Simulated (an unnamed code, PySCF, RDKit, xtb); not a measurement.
**C3H4Cu: from the formula to a structure**

Only the formula C3H4Cu is given (odd number of electrons). Aim: find the structure of lowest free energy at 298.15 K, then its properties.

Plan: many cheap relaxations first (GFN2-xTB), then density-functional screening, relaxation at B3LYP-D3(BJ)/def2-SVP, vibrations and a final energy. The numbers are computed, not measured.

6 further runs of the same task are left out: 3 that didn't finish, 3 set aside as unsound or not needed.

## Step 1: Possible bonding patterns

All bonding patterns within simple valence rules are listed by program: one Lewis structure each, at most two rings and one unusual centre or charged pair. O–O, O–halogen and N–halogen bonds and N–N–N chains are not drawn. That gives 23 candidates.

c003 C/[C]=[CH]\[Cu]; c011 [CH]=C[CH2][Cu]; c038 [CH]=[CH][Cu-][CH2+]; c093 [Cu][C]1CC1; c158 [CH2]C[C][Cu]; c163 C/C=[C]/[Cu]; c267 [CH]1[CH+][Cu-][CH2]1; c268 C=[C][Cu-][CH2+]; c289 [CH][CH]([CH2])[Cu]; c303 [CH2][C@@H]1[CH+][Cu-]1; c427 [Cu][CH]1[CH]C1; c506 [CH2]/C=[CH]/[Cu]; c509 C=[C][CH2][Cu]; c525 [CH]=[C+][Cu-][CH3]; c557 [CH2][C+]1[CH2][Cu-]1; c579 [CH2][C](=C)[Cu]; c641 [CH]C[CH][Cu]; c741 [CH]=[C](C)[Cu]; c823 [CH2]/C=[CH]\[Cu]; c840 C[C]1[CH+][Cu-]1; c858 [CH]1C[CH+][Cu-]1; c903 C/C=[C]\[Cu]; c927 C/[C]=[CH]/[Cu].

Candidates are built by distance geometry, with a force field where one applies, in up to four conformers (letters a to d). 10 starts with atoms placed at random are added, to find patterns that the rules miss.

## Step 2: First filter: tight binding

All 42 starts are relaxed the same way. One of them, c427a (enumerated, embedded by distance geometry and UFF), in full:

start.xyz

```xyz
8
c427a
C      1.109748     1.851273    -1.650465
C      0.604245     2.216242    -0.212789
C      2.064991     2.383717    -0.507934
Cu    -0.235653     1.431832    -3.040501
H      1.271706     0.778730    -1.764528
H      0.066739     3.156136    -0.302201
H      2.374342     3.446868    -0.686567
H      2.743130     1.606144    -0.100461
```

Started as:

```bash
$ xtb start.xyz --gfn 2 --opt --uhf 1
```

What it wrote, shortened:

```text
* xtb version 6.7.1
[...]
          :  # basis functions                  26          :
[...]
          :  # electrons                        27          :
[...]
          :  Hamiltonian                  GFN2-xTB          :
[...]
          :  net charge                          0          :
          :  unpaired electrons                  1          :
[...]
   *** convergence criteria satisfied after 12 iterations ***
[...]
   *** GEOMETRY OPTIMIZATION CONVERGED AFTER 10 ITERATIONS ***
[...]
   *** convergence criteria satisfied after 3 iterations ***
[...]
         ::                     SUMMARY                     ::
         :::::::::::::::::::::::::::::::::::::::::::::::::::::
         :: total energy             -12.171094389392 Eh    ::
         :: gradient norm              0.000886250943 Eh/a0 ::
         :: HOMO-LUMO gap              2.529407279363 eV    ::
         ::.................................................::
         :: SCC energy               -12.299786507635 Eh    ::
         :: -> isotropic ES            0.010184181916 Eh    ::
         :: -> anisotropic ES          0.006410624308 Eh    ::
         :: -> anisotropic XC         -0.002822797415 Eh    ::
         :: -> dispersion             -0.004029641210 Eh    ::
         :: repulsion energy           0.128692118243 Eh    ::
         :: add. restraining           0.000000000000 Eh    ::
         :: total charge              -0.000000000000 e     ::
         :::::::::::::::::::::::::::::::::::::::::::::::::::::
[...]
        14        1.0000           -0.2705349              -7.3616 (HOMO)
        15                         -0.1775809              -4.8322 (LUMO)
[...]
     #   Z          covCN         q      C6AA      α(0)
     1   6          3.732    -0.145    23.393     6.903
     2   6          2.885    -0.100    30.512     9.056
     3   6          3.803    -0.064    21.734     6.637
     4  29          0.858     0.246   147.193    27.746
     5   1          0.924     0.033     2.538     2.491
     6   1          0.926     0.010     2.882     2.655
     7   1          0.925    -0.003     3.106     2.756
     8   1          0.925     0.022     2.707     2.573
[...]
     #   Z sym  total        # sym  WBO       # sym  WBO       # sym  WBO
 ---------------------------------------------------------------------------
     1   6      3.910 --     2      1.114     3      0.942     5      0.934
                             4      0.897
     2   6      3.259 --     1      1.114     3      1.034     6      0.972
     3   6      3.939 --     2      1.034     8      0.970     7      0.969
                             1      0.942
     4  29      1.026 --     1      0.897
     5   1      0.998 --     1      0.934
     6   1      1.000 --     2      0.972
     7   1      1.000 --     3      0.969
     8   1      0.999 --     3      0.970
 ---------------------------------------------------------------------------
[...]
molecular dipole:
                 x           y           z       tot (Debye)
 q only:       -0.358      -0.043      -1.046
   full:       -0.658       0.308      -1.909       5.192
molecular quadrupole (traceless):
[...]
          | TOTAL ENERGY              -12.171094389392 Eh   |
          | GRADIENT NORM               0.000886250943 Eh/α |
          | HOMO-LUMO GAP               2.529407279363 eV   |
           -------------------------------------------------
[...]
```

## Step 3: What the search left

33 of the 42 relaxations converged; 10 ended on a minimum already found. 23 distinct structures remain, the lowest 22 here:

```
label   start             SMILES after     spin  energy (kcal/mol)           note
 c830  random    [CuH][C]1[CH][CH2]1 ‡  doublet                0.0               
 c953  random    [CuH][CH]1[CH][CH]1 ‡  doublet                9.8               
c158a   drawn      [CH2][CH][CH][Cu] ‡  doublet               29.9  bonds changed
c506a   drawn        [CH2]/C=[CH]/[Cu]  doublet               31.1               
c579a   drawn         [CH2][C](=C)[Cu]  doublet               34.9               
c289b   drawn    [CH]1[CH][Cu][CH2]1 ‡  doublet               35.5  bonds changed
c093a   drawn              [Cu][C]1CC1  doublet               37.8               
c903a   drawn             C/C=[C]\[Cu]  doublet               38.3               
c509b   drawn    [CH2][C]1[CH2][Cu]1 ‡  doublet               38.9  bonds changed
c163a   drawn             C/C=[C]/[Cu]  doublet               39.5               
 c259  random    [CuH2][C]1[CH][CH]1 ‡  doublet               42.0               
c840a   drawn     [CH3][C]1[CH][Cu]1 ‡  doublet               43.1               
c858a   drawn  [CH2]1[CH]2[Cu][CH]12 ‡  doublet               43.6  bonds changed
c003a   drawn          C/[C]=[CH]\[Cu]  doublet               45.3               
c927a   drawn          C/[C]=[CH]/[Cu]  doublet               47.4               
c509a   drawn           C=[C][CH2][Cu]  doublet               50.0               
c303a   drawn          [Cu][CH]1[CH]C1  doublet               50.9  bonds changed
c858b   drawn          [Cu][CH]1[CH]C1  doublet               51.7  bonds changed
c741a   drawn          [CH]=[C](C)[Cu]  doublet               51.7               
c011b   drawn          [CH]=C[CH2][Cu]  doublet               57.7               
c011a   drawn          [CH]=C[CH2][Cu]  doublet               59.0               
c038a   drawn     [CH2][Cu].[CH][CH] ‡  doublet               90.0     fell apart
```

‡ marks the bonded skeleton alone, with all bonds drawn single: no Lewis structure was assigned that passes a check against the bond lengths.

GFN2-xTB has no spin polarisation, so it can't rank spin states and is rough for open shells.

## Step 4: Second filter: single points

A choice of the minima (the low ones first, few conformers of a pattern, up to a cap) and the lowest that fell apart get a single point at r2SCAN-D4/def2-SVP on the tight-binding geometry, and one at HF/STO-3G for comparison. The first, c830:

input.yaml

```yaml
basis:
  gaussian: {orbitals: def2-SVP}
crystal:
  periodic: [false, false, false]
  atoms:
    - {symbol: C, position_ang: [-0.599936, -0.422600, -0.328597]}
    - {symbol: C, position_ang: [0.301420, 0.637108, -0.897053]}
    - {symbol: C, position_ang: [0.404438, -0.104558, 0.446050]}
    - {symbol: Cu, position_ang: [1.495181, -0.229684, 2.059899]}
    - {symbol: H, position_ang: [-1.476669, -0.976931, -0.556597]}
    - {symbol: H, position_ang: [2.385157, -0.323850, 3.363285]}
    - {symbol: H, position_ang: [0.983628, 0.380857, -1.699569]}
    - {symbol: H, position_ang: [-0.033779, 1.667588, -0.911307]}
magnetization: {spin_polarized: true, initial_magnetization: 1}
hamiltonian: {xc: r2scan, dispersion: d4}
scf: {lower_state_search: off}
```

Started as:

```bash
$ dft run input.yaml --threads 2 --pin off --max-ram 4350MiB --events-out events.jsonl --progress --plain --runs-dir runs
```

What it wrote, shortened:

```text
Warning: RAYON_NUM_THREADS=2 ignored (pool sized by the plan → 2); use --threads N
Functional definition: r2SCAN
  name "r2SCAN"
[...]
1090 factors; their error is unknown
[...]
mean field -47801.40691492 eV, -1756.6693031659 hartree, gradient 4.5e-6 eV, S^2 0.753122; 0 other end points of the search recorded, 0 dependent functions left out
reference -47801.40693929 eV, -1756.6693040616 hartree; 26, 25 occupied and 67, 68 virtual orbitals, 1090 factors
Total energy: -47801.44133133 eV, -1756.6705679458 hartree
Checks for a lower state left out: stability, starts, cluster_reference, orbital_swaps, neighbouring_geometries, increment
```

It took 4.5 s on 2 threads of Arm Neoverse V1, shared host.

Relative energies in kcal/mol, each column from its lowest structure that stays in one piece:

```csv
label,SMILES,spin,GFN2-xTB,HF/STO-3G,r2SCAN-D4/def2-SVP
c158a,[CH2][CH][CH][Cu] ‡,doublet,29.9,1.1,0.0
c506a,[CH2]/C=[CH]/[Cu],doublet,31.1,0.0,1.2
c830,[CuH][C]1[CH][CH2]1 ‡,doublet,0.0,45.4,44.2
c953,[CuH][CH]1[CH][CH]1 ‡,doublet,9.8,68.8,47.0
c038a,[CH2][Cu].[CH][CH] ‡,doublet,90.0,71.7,64.6
```

‡ marks the bonded skeleton alone, with all bonds drawn single: no Lewis structure was assigned that passes a check against the bond lengths.

## Step 5: Relaxing the best candidates

3 candidates are relaxed at B3LYP-D3(BJ)/def2-SVP (chosen among the lowest in one piece). The first, c158a:

input.yaml

```yaml
crystal:
  periodic: [false, false, false]
  atoms:
    - {symbol: C, position_ang: [0.400802, 2.835242, -1.580030]}
    - {symbol: C, position_ang: [1.357059, 1.858430, -1.533708]}
    - {symbol: C, position_ang: [2.040651, 1.485317, -0.381556]}
    - {symbol: Cu, position_ang: [1.791312, 2.242274, 1.359177]}
    - {symbol: H, position_ang: [-0.105267, 3.099456, -2.490121]}
    - {symbol: H, position_ang: [0.131046, 3.373440, -0.683503]}
    - {symbol: H, position_ang: [1.584070, 1.353863, -2.469175]}
    - {symbol: H, position_ang: [2.762599, 0.692129, -0.563785]}
basis:
  gaussian:
    orbitals: def2-SVP
magnetization:
  spin_polarized: true
  initial_magnetization: 1
hamiltonian:
  xc: {name: B3LYP}
  dispersion: d3bj
relax:
  f_tol: 0.003
```

Started as:

```bash
$ dft run input.yaml --threads 2 --pin off --max-ram 4350MiB --events-out events.jsonl --progress --plain --runs-dir runs
```

What it wrote, shortened:

```text
Warning: RAYON_NUM_THREADS=2 ignored (pool sized by the plan → 2); use --threads N
[...]
Functional definition: B3LYP
  name "B3LYP"
[...]
1098 factors; integrals over basis functions are off by at most 3.0e-4 eV
[...]
mean field -47807.05095819 eV, -1756.8767179303 hartree, gradient 2.1e-5 eV, S^2 0.778884; 0 other end points of the search recorded, 0 dependent functions left out
[...]
reference -47807.05119395 eV, -1756.8767265944 hartree; 26, 25 occupied and 67, 68 virtual orbitals, 1098 factors
relax step   1: F+E_penalty+E_count = -47807.34783326 eV  Δ(F+E_penalty+E_count) = +0.000e0 eV  max|allowed force component| = 5.861e-1 eV/Å  Δτ_max = 0.0000 Å  (38 SCF iters, accepted)
[...]
relax step   5: F+E_penalty+E_count = -47807.42069784 eV  Δ(F+E_penalty+E_count) = -1.123e-4 eV  max|allowed force component| = 1.061e-2 eV/Å  Δτ_max = 0.0028 Å  (33 SCF iters, accepted)
[...]
reference -47807.12474312 eV, -1756.8794294766 hartree; 26, 25 occupied and 67, 68 virtual orbitals, 1098 factors
Total energy: -47807.42095152 eV, -1756.8903149344 hartree
Atom 0 at     0.379785     2.856351    -1.583624 Å, force     0.000201    -0.000368    -0.000904 eV/Å
Atom 1 at     1.351139     1.870848    -1.520058 Å, force     0.000364     0.000067     0.001769 eV/Å
Atom 2 at     2.057464     1.467134    -0.386203 Å, force    -0.000180    -0.000171    -0.001191 eV/Å
Atom 3 at     1.817681     2.204504     1.315949 Å, force     0.000207    -0.000226    -0.000192 eV/Å
Atom 4 at    -0.123879     3.107448    -2.519894 Å, force    -0.000193     0.000303     0.000293 eV/Å
Atom 5 at     0.093265     3.411385    -0.683789 Å, force     0.000745    -0.001100    -0.000839 eV/Å
Atom 6 at     1.586605     1.355602    -2.465180 Å, force    -0.000630     0.000859     0.000704 eV/Å
Atom 7 at     2.800214     0.666880    -0.499902 Å, force    -0.000513     0.000635     0.000359 eV/Å
Dipole moment:     0.004113     0.131737     0.472836 e Å
```

It took 28 s on 2 threads of Arm Neoverse V1, shared host.

Energy change by step (eV): 0.0000, -0.0632, -0.0728, -0.0727, -0.0729, -0.0729.

After the run. Bond lengths: C1–C2 1.385 Å, C2–C3 1.396 Å, C3–Cu4 1.870 Å, C1–H5 1.092 Å, C1–H6 1.095 Å, C2–H7 1.102 Å, C3–H8 1.098 Å. Angles: C1–C2–C3 126.7°, C2–C3–Cu4 124.1°, C1–C2–H7 116.3°, C3–C2–H7 117.0°, C2–C1–H5 121.7°, C2–C1–H6 120.4°, C2–C3–H8 118.0°, Cu4–C3–H8 117.9°, H5–C1–H6 117.8°.

## Step 6: After refinement

| label | spin | r2SCAN-D4/def2-SVP (kcal/mol) | B3LYP-D3(BJ)/def2-SVP, relaxed (kcal/mol) | time |
| --- | --- | --- | --- | --- |
| c158a | doublet | 0.0 | 0.0 | 28 s |
| c506a | doublet | 1.2 | 1.1 | 28 s |
| c830 | doublet | 44.2 | 46.1 | 91 s |

c158a: Bond lengths: C1–C2 1.385 Å, C2–C3 1.396 Å, C3–Cu4 1.870 Å, C1–H5 1.092 Å, C1–H6 1.095 Å, C2–H7 1.102 Å, C3–H8 1.098 Å. Angles: C1–C2–C3 126.7°, C2–C3–Cu4 124.1°, C1–C2–H7 116.3°, C3–C2–H7 117.0°, C2–C1–H5 121.7°, C2–C1–H6 120.4°, C2–C3–H8 118.0°, Cu4–C3–H8 117.9°, H5–C1–H6 117.8°.

c506a: Bond lengths: C1–C2 1.387 Å, C2–C3 1.397 Å, C3–Cu4 1.863 Å, C1–H5 1.093 Å, C1–H6 1.094 Å, C2–H7 1.098 Å, C3–H8 1.101 Å. Angles: C1–C2–C3 124.9°, C2–C3–Cu4 125.5°, C1–C2–H7 116.5°, C3–C2–H7 118.5°, C2–C1–H5 121.4°, C2–C1–H6 120.9°, C2–C3–H8 117.0°, Cu4–C3–H8 117.5°, H5–C1–H6 117.6°.

c830: Bond lengths: C1–C2 1.526 Å, C1–C3 1.288 Å, C2–Cu4 2.283 Å, C3–Cu4 1.901 Å, C1–H5 1.086 Å, Cu4–H6 1.516 Å, C2–H7 1.097 Å, C2–H8 1.097 Å. Some angles: C1–C2–Cu4 101.5°, C2–C1–C3 73.5°, C1–C3–Cu4 138.3°, C2–Cu4–C3 46.7°, C1–C2–H7 118.1°, C1–C2–H8 118.1°, Cu4–C2–H7 98.9°, Cu4–C2–H8 98.9°, C2–C1–H5 136.5°, C3–C1–H5 150.0°.

## Step 7: Harmonic analysis of the finalists

The lowest few in one piece go on as finalists. Harmonic vibrations at B3LYP-D3(BJ)/def2-SVP test each finalist and give the zero-point energy and the thermal terms. The first, c158a:

input.yaml

```yaml
crystal:
  periodic: [false, false, false]
  atoms:
    - symbol: C
      position_ang: [0.379785, 2.856351, -1.583624]
    - symbol: C
      position_ang: [1.351139, 1.870848, -1.520058]
    - symbol: C
      position_ang: [2.057464, 1.467134, -0.386203]
    - symbol: Cu
      position_ang: [1.817681, 2.204504, 1.315949]
    - symbol: H
      position_ang: [-0.123879, 3.107448, -2.519894]
    - symbol: H
      position_ang: [0.093265, 3.411385, -0.683789]
    - symbol: H
      position_ang: [1.586605, 1.355602, -2.465180]
    - symbol: H
      position_ang: [2.800214, 0.666880, -0.499902]
basis:
  gaussian: {orbitals: def2-SVP}
magnetization: {spin_polarized: true, initial_magnetization: 1}
hamiltonian: {xc: {name: B3LYP}, dispersion: d3bj}
scf: {lower_state_search: off}
phonons: {}
```

Started as:

```bash
$ dft run input.yaml --threads 2 --pin off --max-ram 4350MiB --events-out events.jsonl --progress --plain --runs-dir runs
```

What it wrote, shortened:

```text
Warning: RAYON_NUM_THREADS=2 ignored (pool sized by the plan → 2); use --threads N
Functional definition: B3LYP
  name "B3LYP"
[...]
1099 factors; integrals over basis functions are off by at most 2.5e-4 eV
[...]
mean field -47807.12450539 eV, -1756.8794207401 hartree, gradient 3.0e-6 eV, S^2 0.780143; 0 other end points of the search recorded, 0 dependent functions left out
[...]
reference -47807.12474179 eV, -1756.8794294276 hartree; 26, 25 occupied and 67, 68 virtual orbitals, 1099 factors
[...]
1099 factors; integrals over basis functions are off by at most 2.5e-4 eV
mean field -47807.12435917 eV, -1756.8794153668 hartree, gradient 2.8e-6 eV, S^2 0.780023; 0 other end points of the search recorded, 0 dependent functions left out
[...]
reference -47807.12459555 eV, -1756.8794240536 hartree; 26, 25 occupied and 67, 68 virtual orbitals, 1099 factors
[...]
Atom 1 at     1.351139     1.870848    -1.520058 Å, force     0.000349     0.000057     0.001694 eV/Å
Atom 2 at     2.057464     1.467134    -0.386203 Å, force    -0.000183    -0.000175    -0.001213 eV/Å
Atom 3 at     1.817681     2.204504     1.315949 Å, force     0.000198    -0.000207    -0.000154 eV/Å
Atom 4 at    -0.123879     3.107448    -2.519894 Å, force    -0.000196     0.000307     0.000299 eV/Å
Atom 5 at     0.093265     3.411385    -0.683789 Å, force     0.000784    -0.001144    -0.000850 eV/Å
Atom 6 at     1.586605     1.355602    -2.465180 Å, force    -0.000625     0.000855     0.000703 eV/Å
Atom 7 at     2.800214     0.666880    -0.499902 Å, force    -0.000518     0.000648     0.000383 eV/Å
Dipole moment:     0.004114     0.131737     0.472836 e Å
Vibrations: 144.34 241.42 442.85 531.50 598.35 624.67 776.22 968.58 995.05 1066.71 1221.05 1288.30 1409.60 1495.53 3075.55 3123.99 3133.54 3236.32 cm⁻¹, zero-point energy 1.510970 eV
Checks for a lower state left out: stability, starts, cluster_reference, orbital_swaps, neighbouring_geometries, increment
```

Wall time 1.9 min (2 threads of Arm Neoverse V1, shared host).

## Step 8: Zero-point energy and free-energy terms

At 298.15 K and 1 atm, ideal gas, rigid rotor and harmonic oscillator:

```
label                 SMILES     spin  point group  lowest mode (cm⁻¹)  zero-point (kcal/mol)  G − E (kcal/mol)
c158a    [CH2][CH][CH][Cu] ‡  doublet           Cs                 144                   34.8              16.4
c506a      [CH2]/C=[CH]/[Cu]  doublet           Cs                 143                   34.9              16.5
 c830  [CuH][C]1[CH][CH2]1 ‡  doublet           Cs                 175                   31.9              13.7
```

‡ marks the bonded skeleton alone, with all bonds drawn single: no Lewis structure was assigned that passes a check against the bond lengths.

## Step 9: The final energy

Each finalist gets a single point at CCSD(T)/def2-SVP + MP2/def2-TZVPP - MP2/def2-SVP.

c158a, CCSD(T)/def2-SVP:

input.yaml

```yaml
crystal:
  periodic: [false, false, false]
  atoms:
    - {symbol: C, position_ang: [0.379785, 2.856351, -1.583624]}
    - {symbol: C, position_ang: [1.351139, 1.870848, -1.520058]}
    - {symbol: C, position_ang: [2.057464, 1.467134, -0.386203]}
    - {symbol: Cu, position_ang: [1.817681, 2.204504, 1.315949]}
    - {symbol: H, position_ang: [-0.123879, 3.107448, -2.519894]}
    - {symbol: H, position_ang: [0.093265, 3.411385, -0.683789]}
    - {symbol: H, position_ang: [1.586605, 1.355602, -2.465180]}
    - {symbol: H, position_ang: [2.800214, 0.666880, -0.499902]}
basis:
  gaussian:
    orbitals: def2-SVP
magnetization:
  spin_polarized: true
  initial_magnetization: 1
total_charge: 0
scf:
  omitted_lower_state_checks: [cluster_reference]
correlation:
  method: ccsd_t
  frozen_orbitals: {Cu: 5, H: 0, C: 1}
```

Started as:

```bash
$ dft run input.yaml --threads 2 --pin off --max-ram 4350MiB --events-out events.jsonl --progress --plain --runs-dir runs
```

What it wrote, shortened:

```text
Warning: RAYON_NUM_THREADS=2 ignored (pool sized by the plan → 2); use --threads N
Functional definition: HF
  name "HF"
[...]
993 factors; integrals over basis functions are off by at most 1.6e-3 eV
[...]
mean field -47741.46451206 eV, -1754.4664604914 hartree, gradient 4.9e-6 eV, S^2 0.969722; 9 other end points of the search recorded, 0 dependent functions left out
8 core orbitals not correlated: weight in the atoms' cores, before any rotation towards them, 1.000 or more for the frozen orbitals, at most 0.000 for the correlated occupied ones
reference -47741.46451206 eV, -1754.4664604914 hartree; 18, 17 occupied and 67, 68 virtual orbitals, 993 factors
second order -20.64130238 eV of doubles, -0.00000000 eV of singles
cycle   1  -19.32022647 eV  change     1.3e0 eV  update   1.9e-1
[...]
cycle  18  -20.65291152 eV  change   -3.7e-5 eV  update   2.8e-5
perturbative correction -0.87921543 eV, -0.0323105713 hartree
Total energy: -47762.99663902 eV, -1755.2577515620 hartree
Checks for a lower state left out: cluster_reference
```

Run time: 46 s. Hardware: 2 threads of Arm Neoverse V1, shared host; peak memory 0.86 GiB.

## Step 10: c158a at MP2/def2-TZVPP

input.yaml, as its differences from that of step 9:

```diff
@@ -1 +1,3 @@
+basis:
+  gaussian: {orbitals: def2-TZVPP}
 crystal:
@@ -11,13 +13,3 @@
     - {symbol: H, position_ang: [2.800214, 0.666880, -0.499902]}
-basis:
-  gaussian:
-    orbitals: def2-SVP
-magnetization:
-  spin_polarized: true
-  initial_magnetization: 1
-total_charge: 0
-scf:
-  omitted_lower_state_checks: [cluster_reference]
-correlation:
-  method: ccsd_t
-  frozen_orbitals: {Cu: 5, H: 0, C: 1}
+magnetization: {spin_polarized: true, initial_magnetization: 1}
+correlation: {method: mp2, frozen_orbitals: {Cu: 5, H: 0, C: 1}}
```

Started as:

```bash
$ dft run input.yaml --threads 2 --pin off --max-ram 4350MiB --events-out events.jsonl --progress --plain --runs-dir runs
```

What it wrote, shortened:

```text
Warning: RAYON_NUM_THREADS=2 ignored (pool sized by the plan → 2); use --threads N
Functional definition: HF
  name "HF"
[...]
1339 factors; integrals over basis functions are off by at most 8.6e-4 eV
[...]
mean field -47751.23835371 eV, -1754.8256425471 hartree, gradient 2.6e-6 eV, S^2 0.958495; 5 other end points of the search recorded, 0 dependent functions left out
8 core orbitals not correlated: weight in the atoms' cores, before any rotation towards them, 1.000 or more for the frozen orbitals, at most 0.000 for the correlated occupied ones
reference -47751.23835371 eV, -1754.8256425471 hartree; 18, 17 occupied and 187, 188 virtual orbitals, 1339 factors
second order -36.05351696 eV of doubles, -0.00000000 eV of singles
Total energy: -47787.29187067 eV, -1756.1505848574 hartree
```

It took 40 s on 2 threads of Arm Neoverse V1, shared host; peak memory 0.59 GiB.

(Part 1 of 2 ends here.)
